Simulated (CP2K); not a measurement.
# CH4BFO (SMILES BOCF) at GFN1-xTB

What is the vertical ionisation energy of CH4BFO at GFN1-xTB? 

Program for the calculation: CP2K 2026.2.

2 further runs of the same task are left out: 1 that didn't finish, 1 set aside as unsound or not needed.

## 1. The structure to begin with

CH4BFO has 8 atoms, charge 0, and is taken as a singlet. As SMILES, `BOCF`. The shape is that of a PBE0-D4/def2-TZVP optimisation. This is one conformer, not always the lowest.

Bond lengths: B1–O2 1.350 Å, O2–C3 1.389 Å, C3–F4 1.363 Å, B1–H5 1.201 Å, B1–H6 1.193 Å, C3–H7 1.095 Å, C3–H8 1.092 Å. Angles: B1–O2–C3 121.3°, O2–C3–F4 108.8°, O2–B1–H5 119.7°, O2–B1–H6 116.8°, O2–C3–H7 111.1°, O2–C3–H8 108.4°, F4–C3–H7 108.1°, F4–C3–H8 108.1°, H5–B1–H6 123.5°, H7–C3–H8 112.2°.

## 2. The energy at GFN1-xTB

Contents of molecule.xyz:

```xyz
8

B     -0.895600     0.807500     0.575700
O      0.208800     0.042100     0.704300
C      0.779100    -0.589900    -0.392900
F      0.424800    -1.906100    -0.375800
H     -1.369900     0.988800    -0.512400
H     -1.341000     1.283200     1.575400
H      0.420500    -0.152600    -1.330500
H      1.865500    -0.530000    -0.299500
```

Contents of run.inp:

```
&GLOBAL
  PROJECT_NAME run
  RUN_TYPE ENERGY
  PRINT_LEVEL MEDIUM
&END GLOBAL

&FORCE_EVAL
  METHOD Quickstep
  &DFT
    CHARGE 0
    MULTIPLICITY 1
    ! Quickstep
    &QS
      METHOD XTB
      EPS_DEFAULT 1.0E-10
      &XTB
        GFN_TYPE TBLITE
        &TBLITE
          METHOD GFN1
        &END TBLITE
        CHECK_ATOMIC_CHARGES F
      &END XTB
    &END QS
    ! isolated system
    &POISSON
      PERIODIC NONE
      POISSON_SOLVER ANALYTIC
    &END POISSON
    ! SCF settings
    &SCF
      SCF_GUESS ATOMIC
      EPS_SCF 1.0E-07
      MAX_SCF 150
      ADDED_MOS 8
      &DIAGONALIZATION
        ALGORITHM STANDARD
      &END DIAGONALIZATION
      &MIXING
        METHOD DIRECT_P_MIXING
        ALPHA 0.4
      &END MIXING
    &END SCF
    ! extra output
    &PRINT
      &MOMENTS
        PERIODIC F
        REFERENCE COM
        MAX_MOMENT 1
      &END MOMENTS
      &MO ON
        ENERGIES T
        OCCUPATION_NUMBERS T
        NDIGITS 6
        &EACH
          QS_SCF 0
        &END EACH
        ADD_LAST NUMERIC
      &END MO
      &HIRSHFELD OFF
      &END HIRSHFELD
    &END PRINT
  &END DFT
  ! atoms, cell and kinds
  &SUBSYS
    &CELL
      ABC [angstrom] 13.2 13.2 12.9
      PERIODIC NONE
    &END CELL
    &TOPOLOGY
      COORD_FILE_NAME molecule.xyz
      COORD_FILE_FORMAT XYZ
      &CENTER_COORDINATES
      &END CENTER_COORDINATES
    &END TOPOLOGY
  &END SUBSYS
&END FORCE_EVAL
```

Command:

```console
OMP_NUM_THREADS=1 cp2k.psmp -i run.inp > run.out 2>&1
```

Standard output, cut to the lines that bear on the results:

```text
CP2K| version string:                                       CP2K version 2026.2
[...]
 GLOBAL| Method name                                                        CP2K
[...]
 GLOBAL| Run type                                                         ENERGY
[...]
                             - Atoms:                                          8
[...]
                             - Spherical basis functions:                     24
[...]
 Number of electrons:                                                         24
[...]
  *** SCF run converged in    13 steps ***
[...]
  Fermi energy:                                                -0.27601337491537
[...]
 TB_DIPOLE| Moment [Debye]          0.50518095       1.70264244      -1.21100849
 TB_DIPOLE| Derivative [a.u.]       0.00000000       0.00000000       0.00000000
[...]
 ENERGY| Total FORCE_EVAL ( QS ) energy [hartree]            -15.523434743677202
[...]
```

It took 1.2 s on 1 thread of Intel Xeon Platinum 8488C (Sapphire Rapids), shared host; peak memory 0.19 GiB.

## 3. The doublet cation

molecule.xyz is that of step 2.

Contents of calc.inp:

```
&GLOBAL
   PROJECT_NAME calc
   RUN_TYPE ENERGY
   PRINT_LEVEL MEDIUM
&END GLOBAL

&FORCE_EVAL
   METHOD QS
   &DFT
      CHARGE 1
      MULTIPLICITY 2
      SPIN_POLARIZED T
      &QS
         METHOD XTB
         EPS_DEFAULT 1.0E-10
         &XTB
            GFN_TYPE TBLITE
            &TBLITE
               METHOD GFN1
            &END TBLITE
            CHECK_ATOMIC_CHARGES F
         &END XTB
      &END QS
      &POISSON
         PERIODIC NONE
         POISSON_SOLVER ANALYTIC
      &END POISSON
      &SCF
         SCF_GUESS ATOMIC
         EPS_SCF 1.0E-07
         MAX_SCF 150
         ADDED_MOS 2
         &DIAGONALIZATION
            ALGORITHM STANDARD
         &END DIAGONALIZATION
         &MIXING
            METHOD DIRECT_P_MIXING
            ALPHA 0.4
         &END MIXING
         &SMEAR ON
            METHOD FERMI_DIRAC
            ELECTRONIC_TEMPERATURE [K] 300
         &END SMEAR
      &END SCF
      &PRINT
         &MOMENTS
            PERIODIC F
            REFERENCE COM
            MAX_MOMENT 1
         &END MOMENTS
         &MO ON
            ENERGIES T
            OCCUPATION_NUMBERS T
            NDIGITS 6
            &EACH
               QS_SCF 0
            &END EACH
            ADD_LAST NUMERIC
         &END MO
         &HIRSHFELD OFF
         &END HIRSHFELD
      &END PRINT
   &END DFT
   &SUBSYS
      &CELL
         ABC 13.2 13.2 12.9
         PERIODIC NONE
      &END CELL
      &TOPOLOGY
         COORD_FILE_NAME molecule.xyz
         COORD_FILE_FORMAT XYZ
         &CENTER_COORDINATES
         &END CENTER_COORDINATES
      &END TOPOLOGY
   &END SUBSYS
&END FORCE_EVAL
```

Command:

```console
OMP_NUM_THREADS=1 cp2k.psmp -i calc.inp > calc.out 2>&1
```

Standard output, cut to the lines that bear on the results:

```text
CP2K| version string:                                       CP2K version 2026.2
[...]
 GLOBAL| Method name                                                        CP2K
[...]
 GLOBAL| Run type                                                         ENERGY
[...]
                             - Atoms:                                          8
[...]
                             - Spherical basis functions:                     24
[...]
 Number of electrons:                                                         12
[...]
  *** SCF run converged in    61 steps ***
[...]
  Fermi energy:                                                -0.71733681705947
[...]
 TB_DIPOLE| Moment [Debye]         -2.61426974       5.96201069      -0.59352989
 TB_DIPOLE| Derivative [a.u.]       0.00000000       0.00000000       0.00000000
[...]
 ENERGY| Total FORCE_EVAL ( QS ) energy [hartree]            -14.934482273595298
[...]
```

It took 1.5 s on 1 thread of Intel Xeon Platinum 8488C (Sapphire Rapids), shared host; peak memory 0.19 GiB.

## 4. Summary of results

Level: GFN1-xTB.

```
                                                 quantity         value
                             singlet CH4BFO: total energy  -15.52343 Eh
singlet CH4BFO: dipole moment (from atomic charges alone)        2.15 D
                              singlet CH4BFO: HOMO energy     -12.42 eV
                              singlet CH4BFO: LUMO energy      -6.61 eV
                            singlet CH4BFO: HOMO–LUMO gap       5.80 eV
                             doublet cation: total energy  -14.93448 Eh
       doublet cation: HOMO energy (highest over α and β)     -19.56 eV
        doublet cation: LUMO energy (lowest over α and β)     -19.48 eV
       vertical ionisation energy (to the doublet cation)     16.026 eV
```

What this shows: Removing an electron at fixed nuclei costs 16.03 eV (370 kcal/mol). No empirical shift is applied, and without it xTB methods put this difference several eV too high. The dipole (singlet CH4BFO) comes from point charges on the atoms alone, without atomic dipoles, so it is partial.
